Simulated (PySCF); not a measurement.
# C₆H₆O₂: runs on many settings, part 2 of 2

PySCF 2.14.0. Atoms count from 0. The steps go on from the part before.

### 5 Indirect couplings: PBE0/cc-pVDZ

Job settings and geometry (Å):

```
{"job": {"kind": "j", "xc": "PBE0", "basis": "cc-pVDZ"}, "charge": 0, "multiplicity": 1}
C      2.216364     0.017791    -0.169267
C      0.728297     0.002250    -0.056530
C     -0.024638    -1.112278     0.112116
C     -1.434717    -0.973121     0.203745
C     -1.998307     0.253690     0.122862
C     -1.186542     1.434903    -0.057584
O     -1.578145     2.570931    -0.143407
O      0.178832     1.219375    -0.138337
H      2.618434    -0.987716    -0.098982
H      2.638014     0.635373     0.622049
H      2.508295     0.461875    -1.119517
H      0.438036    -2.081619     0.174976
H     -2.042799    -1.855523     0.338548
H     -3.061801     0.413596     0.187162
```

With the program's defaults for keys left out, this is: PBE0/cc-pVDZ indirect spin-spin coupling, non-relativistic, gas phase.

Log:

```text
coarse grid: 12408 points
cycle   1  E = -382.1091410137  dE =  1.635e+00  |g| = 9.006e-01  |ddm| = 7.387e+00
cycle   2  E = -381.6010896335  dE =  5.081e-01  |g| = 1.811e+00  |ddm| = 3.666e+00
cycle   3  E = -382.2569390602  dE = -6.558e-01  |g| = 3.056e-01  |ddm| = 2.616e+00
cycle   4  E = -382.2754182309  dE = -1.848e-02  |g| = 9.737e-02  |ddm| = 5.013e-01
cycle   5  E = -382.2768745661  dE = -1.456e-03  |g| = 3.605e-02  |ddm| = 1.416e-01
cycle   6  E = -382.2771638021  dE = -2.892e-04  |g| = 8.843e-03  |ddm| = 6.163e-02
cycle   7  E = -382.2771801713  dE = -1.637e-05  |g| = 3.820e-03  |ddm| = 1.708e-02
cycle   8  E = -382.2771837679  dE = -3.597e-06  |g| = 9.153e-04  |ddm| = 6.046e-03
final grid: 121896 points
cycle   9  E = -382.2854569642  dE = -1.580e-05  |g| = 1.212e-02  |ddm| = 6.804e-02
cycle  10  E = -382.2854017999  dE =  5.516e-05  |g| = 2.050e-02  |ddm| = 4.369e-02
cycle  11  E = -382.2854873319  dE = -8.553e-05  |g| = 2.686e-03  |ddm| = 2.809e-02
cycle  12  E = -382.2854887813  dE = -1.449e-06  |g| = 5.394e-04  |ddm| = 3.942e-03
cycle  13  E = -382.2854888349  dE = -5.363e-08  |g| = 1.340e-04  |ddm| = 8.360e-04
cycle  14  E = -382.2854888378  dE = -2.915e-09  |g| = 6.444e-05  |ddm| = 2.514e-04
cycle  15  E = -382.2854888389  dE = -1.046e-09  |g| = 1.401e-05  |ddm| = 1.085e-04
cycle  16  E = -382.2854888389  dE = -4.638e-11  |g| = 3.290e-06  |ddm| = 2.488e-05
converged SCF energy = -382.2854888389

Indirect spin-spin couplings (Hz)
  i      j    bonds     total        FC       PSO       DSO        SD
  0 C    1 C    1     65.482    66.713    -1.494     0.263         -
  0 C    2 C    2      2.811     3.128    -0.299    -0.018         -
  0 C    3 C    3      4.272     4.264     0.081    -0.072         -
  0 C    4 C    4     -1.212    -1.167     0.025    -0.071         -
  0 C    5 C    3      2.436     2.479     0.029    -0.072         -
  0 C    7 O    2     -7.721    -8.179     0.469    -0.011         -
  0 C    8 H    1    136.698   135.193     0.794     0.712         -
  0 C    9 H    1    135.479   133.947     0.809     0.723         -
  0 C   10 H    1    135.516   133.985     0.809     0.723         -
  0 C   11 H    3      2.291     2.347    -0.064     0.008         -
  0 C   12 H    4      0.436     0.517     0.237    -0.318         -
  0 C   13 H    5      0.851     0.968     0.228    -0.346         -
  1 C    2 C    1     93.846   101.214    -7.672     0.303         -
  1 C    3 C    2     -3.165    -3.311     0.126     0.020         -
  1 C    4 C    3      6.180     6.089     0.071     0.020         -
  1 C    5 C    2     -3.276    -2.843    -0.437     0.004         -
  1 C    6 O    3     -0.037    -0.782     0.679     0.066         -
  1 C    7 O    1     13.890     7.885     6.186    -0.181         -
  1 C    8 H    2      1.389     1.689    -0.311     0.011         -
  1 C    9 H    2     -8.503    -8.486    -0.050     0.033         -
  1 C   10 H    2     -8.492    -8.474    -0.050     0.032         -
  1 C   11 H    2      3.455     4.939    -1.281    -0.203         -
  1 C   12 H    3      5.860     6.062     0.238    -0.440         -
  1 C   13 H    4     -2.518    -2.356     0.254    -0.415         -
  2 C    3 C    1     80.604    84.276    -3.927     0.255         -
  2 C    4 C    2     -2.894    -2.796    -0.097    -0.002         -
  2 C    5 C    3      5.862     5.823     0.006     0.033         -
  2 C    6 O    4      0.157     0.088     0.016     0.053         -
  2 C    7 O    2      1.633    -0.085     1.710     0.008         -
  2 C    8 H    3      2.062     2.235    -0.299     0.125         -
  2 C    9 H    3      5.205     5.355     0.165    -0.315         -
  2 C   10 H    3      5.204     5.354     0.166    -0.316         -
  2 C   11 H    1    157.237   155.963     0.252     1.022         -
  2 C   12 H    2     -0.432     0.339    -0.517    -0.254         -
  2 C   13 H    3      6.441     6.737     0.185    -0.481         -
  3 C    4 C    1     87.825    95.769    -8.181     0.237         -
  3 C    5 C    2     -1.001    -1.308     0.269     0.039         -
  3 C    6 O    3     -3.254    -2.328    -0.984     0.058         -
  3 C    7 O    3      1.767     1.816    -0.047    -0.002         -
  3 C    9 H    4     -2.279    -2.147     0.154    -0.285         -
  3 C   10 H    4     -2.269    -2.138     0.154    -0.285         -
  3 C   11 H    2     -0.382     0.484    -0.583    -0.283         -
  3 C   12 H    1    150.265   149.732    -0.371     0.904         -
  3 C   13 H    2     -2.773    -1.181    -1.203    -0.388         -
  4 C    5 C    1     97.489   100.334    -3.199     0.354         -
  4 C    6 O    2     -1.657    -2.654     0.966     0.032         -
  4 C    7 O    2     -8.371    -7.386    -0.978    -0.008         -
  4 C    9 H    5      2.901     3.025     0.129    -0.253         -
  4 C   10 H    5      2.893     3.018     0.129    -0.253         -
  4 C   11 H    3      5.030     5.324     0.196    -0.490         -
  4 C   12 H    2     -3.008    -1.421    -1.229    -0.359         -
  4 C   13 H    1    161.703   160.782    -0.079     1.000         -
  5 C    6 O    1      2.643    -7.925    10.694    -0.126         -
  5 C    7 O    1     17.718    13.220     4.703    -0.205         -
  5 C    8 H    4      1.126     1.266     0.176    -0.316         -
  5 C    9 H    4     -1.168    -1.072     0.116    -0.212         -
  5 C   10 H    4     -1.166    -1.070     0.116    -0.212         -
  5 C   11 H    4     -0.562    -0.430     0.224    -0.355         -
  5 C   12 H    3      7.556     7.661     0.262    -0.366         -
  5 C   13 H    2      3.089     3.665    -0.577     0.001         -
  6 O   11 H    5      0.217     0.034    -0.047     0.230         -
  6 O   12 H    4      0.249     0.289    -0.264     0.224         -
  6 O   13 H    3      0.048    -0.351     0.352     0.048         -
  7 O    8 H    3     -7.285    -7.602     0.079     0.238         -
  7 O    9 H    3     -0.314    -0.347     0.091    -0.058         -
  7 O   10 H    3     -0.319    -0.351     0.092    -0.059         -
  7 O   11 H    3     -0.530    -1.205     0.393     0.282         -
  7 O   12 H    4      0.294     0.148    -0.090     0.237         -
  7 O   13 H    3     -0.647    -0.511    -0.401     0.265         -
  8 H    9 H    2    -11.683   -11.178     2.126    -2.630         -
  8 H   10 H    2    -11.675   -11.170     2.126    -2.631         -
  8 H   11 H    4      0.506     0.000    -1.103     1.610         -
  8 H   12 H    5     -0.279    -0.040     0.587    -0.827         -
  8 H   13 H    6     -0.438    -0.039     0.810    -1.209         -
  9 H   10 H    2    -16.495   -16.125     2.026    -2.396         -
  9 H   11 H    4     -1.898    -1.571     0.779    -1.106         -
  9 H   12 H    5      0.316     0.712     0.828    -1.223         -
  9 H   13 H    6     -1.849    -1.450     0.785    -1.184         -
 10 H   11 H    4     -1.894    -1.566     0.781    -1.109         -
 10 H   12 H    5      0.314     0.710     0.828    -1.224         -
 10 H   13 H    6     -1.846    -1.447     0.785    -1.184         -
 11 H   12 H    3      4.021     4.090     0.266    -0.335         -
 11 H   13 H    4     -0.260     0.392     1.194    -1.846         -
 12 H   13 H    3      6.386     6.689     0.218    -0.522         -
```

It took 32 s on 1 thread of Arm Neoverse N1, shared host; peak memory 0.74 GiB.

The basis is not made for couplings: without tight functions at the nuclei these values are rough.

Beyond four bonds or across contacts, the largest of 1 Hz or more: C4–H9 2.9 Hz, C4–H10 2.9 Hz, H9–H13 -1.8 Hz, H10–H13 -1.8 Hz.

A choice of the couplings up to four bonds, sorted by the number of bonds, with means over like pairs; isotopes 13C, 1H, 17O:

```csv
pair,bonds,J (Hz),Fermi contact (Hz),dihedral (°)
C4–H13,1,161.7,160.8,–
C2–H11,1,157.2,156.0,–
C3–H12,1,150.3,149.7,–
C0–H8,1,135.9,134.4,–
C4–C5,1,97.5,100.3,–
C1–C2,1,93.8,101.2,–
C3–C4,1,87.8,95.8,–
C2–C3,1,80.6,84.3,–
C0–C1,1,65.5,66.7,–
H8–H9,2,-13.3,-12.8,–
C4–O7,2,-8.4,-7.4,–
C0–O7,2,-7.7,-8.2,–
C1–H8,2,-5.2,-5.1,–
C1–H11,2,3.5,4.9,–
C1–C5,2,-3.3,-2.8,–
C1–C3,2,-3.2,-3.3,–
C5–H13,2,3.1,3.7,–
C4–H12,2,-3.0,-1.4,–
C5–H12,3,7.6,7.7,-180
C2–H13,3,6.4,6.7,-180
H12–H13,3,6.4,6.7,0
C1–C4,3,6.2,6.1,–
C2–C5,3,5.9,5.8,–
C1–H12,3,5.9,6.1,-180
C4–H11,3,5.0,5.3,180
C0–C3,3,4.3,4.3,180
C2–H8,3,4.2,4.3,–
C1–H13,4,-2.5,-2.4,–
C3–H9,4,-1.5,-1.4,–
C0–C4,4,-1.2,-1.2,–
H8–H11,4,-1.1,-1.0,–
```

Means hide unlike values in this fixed geometry: C1–H8 from -8.5 to 1.4 Hz. They hold only if the pairs exchange fast.

The spin-dipole term was not solved, so all couplings lack that part.

The response was solved for the nuclei of C, H alone, so couplings that need other nuclei can be missing.

Quadrupole couplings from the field gradients of the same density:

```csv
atom,isotope,eQq/h (MHz),η
O6,17O,8.989,0.05
O7,17O,-8.836,0.04
```

Joined with the shifts from before (PBE0/pcSseg-1, scaled to CDCl3), the couplings predict the line list below for 400 MHz.

1H NMR δ 6.99 (dd, J = 6.4, 4.0 Hz, 1H), 5.96 (dq, J = 6.4, 1.4 Hz, 1H), 5.66 (dq, J = 4.0, 1.1 Hz, 1H), 2.30 (t, J = 1.2 Hz, 3H).

### 6 NMR shieldings: CAM-B3LYP/def2-SVPD

The job, as its differences from that of step 5:

```diff
@@ -1,2 +1,2 @@
-{"job": {"kind": "j", "xc": "PBE0", "basis": "cc-pVDZ"}, "charge": 0, "multiplicity": 1}
+{"job": {"kind": "nmr", "xc": "CAM-B3LYP", "basis": "def2-SVPD", "pop": true}, "charge": 0, "multiplicity": 1}
 C      2.216364     0.017791    -0.169267
```

Method: GIAO CAM-B3LYP/def2-SVPD NMR shielding, non-relativistic, gas phase.

Log:

```text
coarse grid: 12408 points
cycle   1  E = -381.9865263252  dE =  1.757e+00  |g| = 9.300e-01  |ddm| = 8.396e+00
cycle   2  E = -381.7218949982  dE =  2.646e-01  |g| = 1.536e+00  |ddm| = 3.710e+00
cycle   3  E = -382.1614878521  dE = -4.396e-01  |g| = 1.871e-01  |ddm| = 2.526e+00
cycle   4  E = -382.1673031312  dE = -5.815e-03  |g| = 8.255e-02  |ddm| = 3.352e-01
cycle   5  E = -382.1684817462  dE = -1.179e-03  |g| = 1.956e-02  |ddm| = 1.224e-01
cycle   6  E = -382.1685740239  dE = -9.228e-05  |g| = 6.600e-03  |ddm| = 4.982e-02
cycle   7  E = -382.1685878461  dE = -1.382e-05  |g| = 2.434e-03  |ddm| = 2.033e-02
cycle   8  E = -382.1685905140  dE = -2.668e-06  |g| = 1.163e-03  |ddm| = 8.045e-03
final grid: 121896 points
cycle   9  E = -382.2536529811  dE = -3.601e-05  |g| = 3.711e-03  |ddm| = 1.272e-01
cycle  10  E = -382.2536524304  dE =  5.508e-07  |g| = 4.351e-03  |ddm| = 1.941e-02
cycle  11  E = -382.2536562985  dE = -3.868e-06  |g| = 8.531e-04  |ddm| = 8.223e-03
cycle  12  E = -382.2536564329  dE = -1.344e-07  |g| = 2.308e-04  |ddm| = 1.149e-03
cycle  13  E = -382.2536564435  dE = -1.063e-08  |g| = 1.169e-04  |ddm| = 6.101e-04
cycle  14  E = -382.2536564466  dE = -3.145e-09  |g| = 2.548e-05  |ddm| = 2.029e-04
cycle  15  E = -382.2536564470  dE = -3.254e-10  |g| = 1.279e-05  |ddm| = 1.057e-04
converged SCF energy = -382.2536564470

GIAO shielding tensors (ppm)
atom      isotropic    diamagn.    paramagn.     s11        s22        s33       span
  0 C      173.488     271.672     -98.184    155.493    168.386    196.586     41.093
  1 C       28.654     273.295    -244.640    -70.956     38.397    118.521    189.477
  2 C       92.867     289.268    -196.400     -1.582    106.749    173.435    175.017
  3 C       50.575     295.207    -244.632    -68.769     41.358    179.138    247.908
  4 C       80.522     290.983    -210.461     -7.704     87.333    161.938    169.643
  5 C       34.182     262.179    -227.997    -63.530     82.464     83.612    147.141
  6 O      -35.138     379.477    -414.615   -268.503   -134.369    297.458    565.960
  7 O       53.681     391.065    -337.384   -129.698     35.560    255.181    384.879
  8 H       29.912      29.071       0.841     25.579     29.426     34.730      9.151
  9 H       29.544      28.738       0.806     26.029     27.854     34.749      8.720
 10 H       29.544      28.700       0.844     26.024     27.858     34.748      8.724
 11 H       25.883      39.103     -13.220     23.467     24.718     29.464      5.997
 12 H       24.502      21.526       2.976     22.705     23.068     27.734      5.029
 13 H       25.698      30.596      -4.898     23.323     24.562     29.209      5.887
```

It took 58 s on 1 thread of Arm Neoverse N1, shared host; peak memory 1 GiB.

In short: δ C1 164.5, C5 158.9, C3 142.5, C4 112.6, H12 7.44, H13 6.24 ppm.

### 7 Run by run: NMR shifts

Isotropic shieldings (ppm) of some atoms, chosen among heavy atoms and hydrogens apart, means over like atoms, with basis size and wall time:

```csv
run,C1,C4,C2,H12,H8,O6,O7,functions,time
PBE0/pcSseg-1,14.1,67.3,79.2,24.41,29.39,-87.7,17.5,166,40 s
PBE0/6-31G-J,19.6,74.6,83.9,25.78,30.60,-116.7,8.5,120,23 s
CAM-B3LYP/def2-SVPD,28.7,80.5,92.9,24.50,29.67,-35.1,53.7,214,58 s
```

### 8 Results

What follows sums up all 2 parts.

```
                                                                  quantity                                        value
                                    13C shifts against TMS (PBE0/pcSseg-1)  172.9, 164.0, 149.4, 119.6, 107.7, 23.8 ppm
    1H shifts against TMS (PBE0/pcSseg-1, means over atoms taken as alike)                   7.31, 6.21, 5.89, 2.33 ppm
                                    17O shifts against H2O (PBE0/pcSseg-1)                             423.8, 318.5 ppm
potential on the surface of density 0.002 e/bohr³, 1st and 99th percentile                           -2.01 V and 1.31 V
                                           lowest singlet (PBE0/def2-SVPD)                  4.47 eV (278 nm), f = 0.172
                                                            lowest triplet                                      2.85 eV
                              largest coupling of the table (PBE0/cc-pVDZ)                     1J(C,H) C4–H13, 161.7 Hz
                                              range of the shielding of O6                          -116.7 to -35.1 ppm
```

In words: Single values in the summary come from the first sound run of each kind (PBE0/pcSseg-1; PBE0/def2-SVPD; PBE0/cc-pVDZ), which need not be the best level. At PBE0/pcSseg-1: The widest tensor belongs to O6: span 611 ppm, with a paramagnetic part of -486 ppm. By nearest atom (PBE0/pcSseg-1), the HOMO sits on C2, C4 about 21 % each; O6 19 % and the LUMO on C1, C3 about 21 % each; C4 17 %. The lowest singlet, at 4.47 eV, is HOMO→LUMO 0.97 and is bright. The lowest triplet lies 1.62 eV below the lowest singlet (triplets in Tamm-Dancoff, singlets in full TDDFT). In the run at PBE0/cc-pVDZ, the largest coupling of the table is C4–H13, 161.7 Hz, of which the Fermi-contact term gives 160.8 Hz. In ppm, O6 moves most: its shielding spreads over 81.6 ppm, from -116.7 (PBE0/6-31G-J) to -35.1 (CAM-B3LYP/def2-SVPD). Couplings from bases without tight functions are rough.
